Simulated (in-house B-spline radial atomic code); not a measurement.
# Bh⁶⁺: excited configurations

Wanted: excitation energies of Bh⁶⁺ as differences of total energies (ΔSCF).

Program: in-house B-spline radial atomic code version 1. Level of theory: scalar-relativistic (spin-free one-electron X2C) r2SCAN0, spin-polarised, spherical density, exact exchange averaged over the configuration, Fermi nucleus, basis-set limit. These are calculated values, not measurements, unless marked.

**1. Starting point**

* element: bohrium (Z = 107)
* charge: +6
* electrons: 101
* configuration: [Rn] 5f14 6d1
* Hamiltonian: scalar-relativistic (X2C)
* nucleus: Fermi, rms radius 5.973 fm

Outer shells as boxes (Hund's rule):

[Rn] 5f14 6d1
```
[Rn] core
5f [↑↓][↑↓][↑↓][↑↓][↑↓][↑↓][↑↓]
6d [↑ ][  ][  ][  ][  ]
```

Where spins are not typed, each open shell is filled with up spins first.

Settings of the run:

```ini
Z = 107
electrons = 101.0
configuration = [Rn] 5f14 6d1
hamiltonian = x2c
method = r2scan0
spin_polarised = True
nucleus = fermi
rms_radius = 5.973322202599964
mass_number = 270
atomic_mass = 270.133366
speed_of_light = 137.035999084
exact_exchange = averaged over the configuration
```

From the earlier run of the reference: total energy -41553.680513 hartree. Levels, eight at most:

```csv
orbital,occupation,energy (eV),<r> (bohr)
5d down,5,-286.04,0.6506
6s up,1,-172.85,1.053
6s down,1,-172.37,1.050
6p up,3,-117.26,1.277
6p down,3,-116.22,1.270
5f up,7,-110.78,0.8210
5f down,7,-110.58,0.8183
6d up,1,-68.869,1.685
```

**2. Configuration [Xe] 4f13 5d10 5f14 6s2 6p6 6d1 7f1**

Settings: those of step 1 with these lines changed.

```diff
@@ -2,3 +2,3 @@
 electrons = 101.0
-configuration = [Rn] 5f14 6d1
+configuration = [Xe] 4f13 5d10 5f14 6s2 6p6 6d1 7f1
 hamiltonian = x2c
```

Launch:

```bash
> python run_scf.py task.json out
```

The settings of every run stand in task.json; they run in order.

From the run's result record (rounded, not every field):

```text
{
  "status": "converged",
  "iterations": 7,
  "energy [hartree]": {"total": -41521.8789758, "kinetic": 56563.8398011, "nuclear": -112179.986274, "coulomb": 14739.7562004, "exact_exchange": -158.365648653, "xc": -487.123054933},
  "orbitals [hartree, bohr; first row names the columns]": [
    ["name", "occ", "eps", "<r>"],
    ["1s up", 1.0, -6225.2235, 0.0096543],
    ["1s down", 1.0, -6225.2238, 0.0096543],
    ["2s up", 1.0, -1244.9292, 0.043607],
    ["2s down", 1.0, -1244.9244, 0.043606],
    ["2p up", 3.0, -980.03336, 0.042981],
    ["2p down", 3.0, -980.02789, 0.042981],
    ["3s up", 1.0, -334.09006, 0.11557],
    ["3s down", 1.0, -334.01, 0.11555],
    ["3p up", 3.0, -262.36068, 0.1229],
    ["3p down", 3.0, -262.26618, 0.12287],
    ["3d up", 5.0, -208.61416, 0.1145],
    ["3d down", 5.0, -208.52687, 0.11446],
    ["4s up", 1.0, -96.536309, 0.24808],
    ["4s down", 1.0, -96.40929, 0.24812],
    ["4p up", 3.0, -72.9405, 0.27221],
    ["4p down", 3.0, -72.821136, 0.27228],
    ["4d up", 5.0, -52.573559, 0.28301],
    ["4d down", 5.0, -52.443623, 0.28315],
    ["5s up", 1.0, -26.44158, 0.49604],
    ["5s down", 1.0, -26.402077, 0.49642],
    ["5p up", 3.0, -18.609358, 0.56226],
    ["5p down", 3.0, -18.582877, 0.5627],
    ["4f up", 7.0, -33.951104, 0.2701],
    ["4f down", 6.0, -33.828911, 0.27074],
    ["5d up", 5.0, -11.318903, 0.64177],
    ["5d down", 5.0, -11.297802, 0.64226],
    ["5f up", 7.0, -4.7548178, 0.79119],
    ["5f down", 7.0, -4.7320228, 0.78994],
    ["6s up", 1.0, -6.8916082, 1.0345],
    ["6s down", 1.0, -6.8651855, 1.032],
    ["6p up", 3.0, -4.7660303, 1.2435],
    ["6p down", 3.0, -4.7195382, 1.238],
    ["6d up", 1.0, -2.8816058, 1.6056],
    ["7f up", 1.0, -0.92617495, 4.5864]
  ],
  "sum_r [bohr^k]": {"-1": 1129.728, "1": 48.51149, "2": 59.72088},
  "energy_minus_base [hartree]": 31.801537
}
```

Run time: 0.75 s. Hardware: 1 thread, shared host.

energy_minus_base is the energy less that of the reference run. Meta-GGA runs start from a PBE run whose iterations are not counted.

**3. Configuration [Rn] 5f14 7p1**

Settings: those of step 2 with these lines changed.

```diff
@@ -2,3 +2,3 @@
 electrons = 101.0
-configuration = [Xe] 4f13 5d10 5f14 6s2 6p6 6d1 7f1
+configuration = [Rn] 5f14 7p1
 hamiltonian = x2c
```

From the record:

```text
{
  "status": "converged",
  "iterations": 9,
  "energy [hartree]": {"total": -41552.9437507, "kinetic": 56589.5046939, "nuclear": -112350.661893, "coulomb": 14856.7299166, "exact_exchange": -159.493892905, "xc": -489.022575136},
  "orbitals [hartree, bohr; first row names the columns]": [
    ["name", "occ", "eps", "<r>"],
    ["1s up", 1.0, -6223.5988, 0.0096543],
    ["1s down", 1.0, -6223.5976, 0.0096543],
    ["2s up", 1.0, -1243.218, 0.043605],
    ["2s down", 1.0, -1243.2177, 0.043605],
    ["2p up", 3.0, -978.32326, 0.042979],
    ["2p down", 3.0, -978.32243, 0.042979],
    ["3s up", 1.0, -332.25459, 0.11557],
    ["3s down", 1.0, -332.25406, 0.11557],
    ["3p up", 3.0, -260.52726, 0.1229],
    ["3p down", 3.0, -260.52661, 0.1229],
    ["3d up", 5.0, -206.78214, 0.1145],
    ["3d down", 5.0, -206.78168, 0.1145],
    ["4s up", 1.0, -94.989318, 0.24862],
    ["4s down", 1.0, -94.988177, 0.24862],
    ["4p up", 3.0, -71.488659, 0.27306],
    ["4p down", 3.0, -71.487526, 0.27306],
    ["4d up", 5.0, -51.158625, 0.28434],
    ["4d down", 5.0, -51.157694, 0.28434],
    ["5s up", 1.0, -25.60935, 0.49947],
    ["5s down", 1.0, -25.606681, 0.49948],
    ["5p up", 3.0, -17.883717, 0.56732],
    ["5p down", 3.0, -17.881539, 0.56732],
    ["4f up", 7.0, -32.454776, 0.27218],
    ["4f down", 7.0, -32.454, 0.27218],
    ["5d up", 5.0, -10.686022, 0.65065],
    ["5d down", 5.0, -10.684003, 0.65057],
    ["6s up", 1.0, -6.5104068, 1.047],
    ["6s down", 1.0, -6.5049971, 1.0481],
    ["6p up", 3.0, -4.4348312, 1.2644],
    ["6p down", 3.0, -4.4321166, 1.2638],
    ["5f up", 7.0, -4.2377066, 0.81753],
    ["5f down", 7.0, -4.2344149, 0.81706],
    ["7p up", 1.0, -1.8730173, 2.6611]
  ],
  "sum_r [bohr^k]": {"-1": 1131.315, "1": 45.95939, "2": 42.47043},
  "energy_minus_base [hartree]": 0.736762157
}
```

It took 0.8 s on 1 thread, shared host.

**4. Configuration [Xe] 4f14 5d9 5f14 6s2 6p6 6d2**

Settings: those of step 3 with these lines changed.

```diff
@@ -2,3 +2,3 @@
 electrons = 101.0
-configuration = [Rn] 5f14 7p1
+configuration = [Xe] 4f14 5d9 5f14 6s2 6p6 6d2
 hamiltonian = x2c
```

From the record:

```text
{
  "status": "converged",
  "iterations": 7,
  "energy [hartree]": {"total": -41545.6958101, "kinetic": 56582.3702618, "nuclear": -112313.42091, "coulomb": 14832.8600508, "exact_exchange": -159.004635832, "xc": -488.500576685},
  "orbitals [hartree, bohr; first row names the columns]": [
    ["name", "occ", "eps", "<r>"],
    ["1s up", 1.0, -6223.9529, 0.0096543],
    ["1s down", 1.0, -6223.9531, 0.0096543],
    ["2s up", 1.0, -1243.5776, 0.043605],
    ["2s down", 1.0, -1243.5536, 0.043604],
    ["2p up", 3.0, -978.68267, 0.042978],
    ["2p down", 3.0, -978.65948, 0.042978],
    ["3s up", 1.0, -332.56742, 0.11557],
    ["3s down", 1.0, -332.56043, 0.11556],
    ["3p up", 3.0, -260.83903, 0.1229],
    ["3p down", 3.0, -260.83068, 0.1229],
    ["3d up", 5.0, -207.10168, 0.11449],
    ["3d down", 5.0, -207.08297, 0.1145],
    ["4s up", 1.0, -95.286311, 0.24859],
    ["4s down", 1.0, -95.265896, 0.24862],
    ["4p up", 3.0, -71.780475, 0.27302],
    ["4p down", 3.0, -71.765004, 0.27304],
    ["4d up", 5.0, -51.451594, 0.28428],
    ["4d down", 5.0, -51.429447, 0.28437],
    ["5s up", 1.0, -25.879971, 0.49885],
    ["5s down", 1.0, -25.797822, 0.49858],
    ["5p up", 3.0, -18.132584, 0.56576],
    ["5p down", 3.0, -18.033294, 0.56584],
    ["4f up", 7.0, -32.746599, 0.2721],
    ["4f down", 7.0, -32.728265, 0.27205],
    ["5d up", 5.0, -10.900732, 0.64679],
    ["5d down", 4.0, -10.827531, 0.64728],
    ["5f up", 7.0, -4.3893666, 0.80407],
    ["5f down", 7.0, -4.3182902, 0.80368],
    ["6s up", 1.0, -6.5774765, 1.0422],
    ["6s down", 1.0, -6.5206094, 1.0383],
    ["6p up", 3.0, -4.4860602, 1.2594],
    ["6p down", 3.0, -4.3997666, 1.251],
    ["6d up", 2.0, -2.6412467, 1.646]
  ],
  "sum_r [bohr^k]": {"-1": 1130.969, "1": 45.63864, "2": 39.63964},
  "energy_minus_base [hartree]": 7.98470275
}
```

Wall time 0.68 s (1 thread, shared host).

**5. [Xe] 4f13 5d10 5f14 6s2 6p6 6d1 7p1**

Settings: those of step 4 with these lines changed.

```diff
@@ -2,3 +2,3 @@
 electrons = 101.0
-configuration = [Xe] 4f14 5d9 5f14 6s2 6p6 6d2
+configuration = [Xe] 4f13 5d10 5f14 6s2 6p6 6d1 7p1
 hamiltonian = x2c
```

From the record:

```text
{
  "status": "converged",
  "iterations": 7,
  "energy [hartree]": {"total": -41522.9073323, "kinetic": 56565.1340074, "nuclear": -112197.397699, "coulomb": 14754.9537005, "exact_exchange": -158.377130192, "xc": -487.220211354},
  "orbitals [hartree, bohr; first row names the columns]": [
    ["name", "occ", "eps", "<r>"],
    ["1s up", 1.0, -6225.0626, 0.0096543],
    ["1s down", 1.0, -6225.0615, 0.0096543],
    ["2s up", 1.0, -1244.7728, 0.043607],
    ["2s down", 1.0, -1244.7676, 0.043607],
    ["2p up", 3.0, -979.87718, 0.042981],
    ["2p down", 3.0, -979.87091, 0.042981],
    ["3s up", 1.0, -333.93736, 0.11557],
    ["3s down", 1.0, -333.8572, 0.11555],
    ["3p up", 3.0, -262.2081, 0.1229],
    ["3p down", 3.0, -262.11344, 0.12287],
    ["3d up", 5.0, -208.46142, 0.1145],
    ["3d down", 5.0, -208.37416, 0.11446],
    ["4s up", 1.0, -96.384888, 0.24808],
    ["4s down", 1.0, -96.256901, 0.24812],
    ["4p up", 3.0, -72.789181, 0.27221],
    ["4p down", 3.0, -72.66879, 0.27228],
    ["4d up", 5.0, -52.422041, 0.28302],
    ["4d down", 5.0, -52.291384, 0.28315],
    ["5s up", 1.0, -26.291775, 0.49603],
    ["5s down", 1.0, -26.250632, 0.49642],
    ["5p up", 3.0, -18.459209, 0.56227],
    ["5p down", 3.0, -18.431614, 0.56271],
    ["4f up", 7.0, -33.799469, 0.27011],
    ["4f down", 6.0, -33.67696, 0.27074],
    ["5d up", 5.0, -11.168791, 0.6419],
    ["5d down", 5.0, -11.146688, 0.64229],
    ["5f up", 7.0, -4.6064422, 0.79179],
    ["5f down", 7.0, -4.581996, 0.79047],
    ["6s up", 1.0, -6.749136, 1.0342],
    ["6s down", 1.0, -6.7171104, 1.0328],
    ["6p up", 3.0, -4.6234348, 1.245],
    ["6p down", 3.0, -4.5763438, 1.2402],
    ["6d up", 1.0, -2.7525603, 1.6306],
    ["7p up", 1.0, -1.914337, 2.6006]
  ],
  "sum_r [bohr^k]": {"-1": 1129.89, "1": 46.57129, "2": 43.68271},
  "energy_minus_base [hartree]": 30.7731806
}
```

It took 0.75 s on 1 thread, shared host.

**6. Configuration [Xe] 4f13 5d10 5f14 6s2 6p6 6d1 7s1**

Settings: those of step 5 with these lines changed.

```diff
@@ -2,3 +2,3 @@
 electrons = 101.0
-configuration = [Xe] 4f13 5d10 5f14 6s2 6p6 6d1 7p1
+configuration = [Xe] 4f13 5d10 5f14 6s2 6p6 6d1 7s1
 hamiltonian = x2c
```

From the record:

```text
{
  "status": "converged",
  "iterations": 8,
  "energy [hartree]": {"total": -41523.472366, "kinetic": 56566.7728625, "nuclear": -112206.092169, "coulomb": 14761.5838895, "exact_exchange": -158.440409394, "xc": -487.296539298},
  "orbitals [hartree, bohr; first row names the columns]": [
    ["name", "occ", "eps", "<r>"],
    ["1s up", 1.0, -6224.9943, 0.0096543],
    ["1s down", 1.0, -6224.9914, 0.0096543],
    ["2s up", 1.0, -1244.7072, 0.043607],
    ["2s down", 1.0, -1244.7009, 0.043607],
    ["2p up", 3.0, -979.81081, 0.042981],
    ["2p down", 3.0, -979.80477, 0.042981],
    ["3s up", 1.0, -333.87196, 0.11557],
    ["3s down", 1.0, -333.79082, 0.11555],
    ["3p up", 3.0, -262.14192, 0.1229],
    ["3p down", 3.0, -262.04718, 0.12287],
    ["3d up", 5.0, -208.39534, 0.1145],
    ["3d down", 5.0, -208.30793, 0.11446],
    ["4s up", 1.0, -96.319804, 0.24808],
    ["4s down", 1.0, -96.19048, 0.24812],
    ["4p up", 3.0, -72.723325, 0.27221],
    ["4p down", 3.0, -72.60241, 0.27228],
    ["4d up", 5.0, -52.356325, 0.28302],
    ["4d down", 5.0, -52.225021, 0.28316],
    ["5s up", 1.0, -26.226866, 0.49602],
    ["5s down", 1.0, -26.184702, 0.49642],
    ["5p up", 3.0, -18.39351, 0.56235],
    ["5p down", 3.0, -18.365739, 0.56271],
    ["4f up", 7.0, -33.733616, 0.27011],
    ["4f down", 6.0, -33.610594, 0.27074],
    ["5d up", 5.0, -11.10414, 0.64193],
    ["5d down", 5.0, -11.081014, 0.64233],
    ["5f up", 7.0, -4.5423548, 0.79229],
    ["5f down", 7.0, -4.5171409, 0.79078],
    ["6s up", 1.0, -6.6871332, 1.0347],
    ["6s down", 1.0, -6.6544761, 1.0332],
    ["6p up", 3.0, -4.5665792, 1.2526],
    ["6p down", 3.0, -4.5156897, 1.2414],
    ["6d up", 1.0, -2.7148577, 1.6396],
    ["7s up", 1.0, -2.459063, 2.1463]
  ],
  "sum_r [bohr^k]": {"-1": 1129.978, "1": 46.1595, "2": 41.44363},
  "energy_minus_base [hartree]": 30.2081469
}
```

Wall time 0.79 s (1 thread, shared host).

**7. Configuration [Rn] 5f14 6f1**

Settings: those of step 6 with these lines changed.

```diff
@@ -2,3 +2,3 @@
 electrons = 101.0
-configuration = [Xe] 4f13 5d10 5f14 6s2 6p6 6d1 7s1
+configuration = [Rn] 5f14 6f1
 hamiltonian = x2c
```

From the record:

```text
{
  "status": "converged",
  "iterations": 9,
  "energy [hartree]": {"total": -41552.4758902, "kinetic": 56588.7326453, "nuclear": -112348.948406, "coulomb": 14856.2302739, "exact_exchange": -159.488500137, "xc": -489.001903213},
  "orbitals [hartree, bohr; first row names the columns]": [
    ["name", "occ", "eps", "<r>"],
    ["1s up", 1.0, -6223.6129, 0.0096543],
    ["1s down", 1.0, -6223.613, 0.0096543],
    ["2s up", 1.0, -1243.2271, 0.043605],
    ["2s down", 1.0, -1243.2271, 0.043605],
    ["2p up", 3.0, -978.33212, 0.042979],
    ["2p down", 3.0, -978.33213, 0.042979],
    ["3s up", 1.0, -332.25953, 0.11557],
    ["3s down", 1.0, -332.25873, 0.11557],
    ["3p up", 3.0, -260.53212, 0.1229],
    ["3p down", 3.0, -260.53122, 0.1229],
    ["3d up", 5.0, -206.78712, 0.1145],
    ["3d down", 5.0, -206.78629, 0.1145],
    ["4s up", 1.0, -94.993255, 0.24862],
    ["4s down", 1.0, -94.992934, 0.24862],
    ["4p up", 3.0, -71.49257, 0.27306],
    ["4p down", 3.0, -71.492365, 0.27306],
    ["4d up", 5.0, -51.162774, 0.28434],
    ["4d down", 5.0, -51.16246, 0.28434],
    ["5s up", 1.0, -25.612894, 0.49949],
    ["5s down", 1.0, -25.611084, 0.49949],
    ["5p up", 3.0, -17.888198, 0.56733],
    ["5p down", 3.0, -17.886109, 0.56734],
    ["4f up", 7.0, -32.45908, 0.27218],
    ["4f down", 7.0, -32.458283, 0.27218],
    ["5d up", 5.0, -10.691081, 0.65056],
    ["5d down", 5.0, -10.688965, 0.6506],
    ["6s up", 1.0, -6.5088291, 1.0477],
    ["6s down", 1.0, -6.5097305, 1.0477],
    ["6p up", 3.0, -4.436545, 1.2657],
    ["6p down", 3.0, -4.4339311, 1.2628],
    ["5f up", 7.0, -4.2421665, 0.81742],
    ["5f down", 7.0, -4.2391961, 0.8168],
    ["6f up", 1.0, -1.3960982, 2.6911]
  ],
  "sum_r [bohr^k]": {"-1": 1131.299, "1": 45.98768, "2": 42.74176},
  "energy_minus_base [hartree]": 1.20462264
}
```

It took 0.78 s on 1 thread, shared host.

**8. The excitation energies**

| net move | configuration | 2|M_S|+1 | energy above the reference (eV) | largest <r> (bohr) |
| --- | --- | --- | --- | --- |
| 6d → 7p | [Rn] 5f14 7p1 | 2 | 20.048 | 2.66 |
| 6d → 6f | [Rn] 5f14 6f1 | 2 | 32.779 | 2.69 |
| 5d → 6d | [Xe] 4f14 5d9 5f14 6s2 6p6 6d2 | 4 | 217.27 | 1.65 |
| 4f → 7s | [Xe] 4f13 5d10 5f14 6s2 6p6 6d1 7s1 | 4 | 822.01 | 2.15 |
| 4f → 7p | [Xe] 4f13 5d10 5f14 6s2 6p6 6d1 7p1 | 4 | 837.38 | 2.60 |
| 4f → 7f | [Xe] 4f13 5d10 5f14 6s2 6p6 6d1 7f1 | 4 | 865.36 | 4.59 |

**Reading.** At the bottom stands 6d → 7p (20.048 eV), at the top 4f → 7f (865.36 eV). 4 of them lie more than 60 % above minus the reference's highest level (68.869 eV), in the range where a state can decay by emitting an electron. The reference has 2|M_S|+1 = 2; 4 of the configurations differ from it in spin. These are spherical averages at the typed spins, not spectroscopic levels.
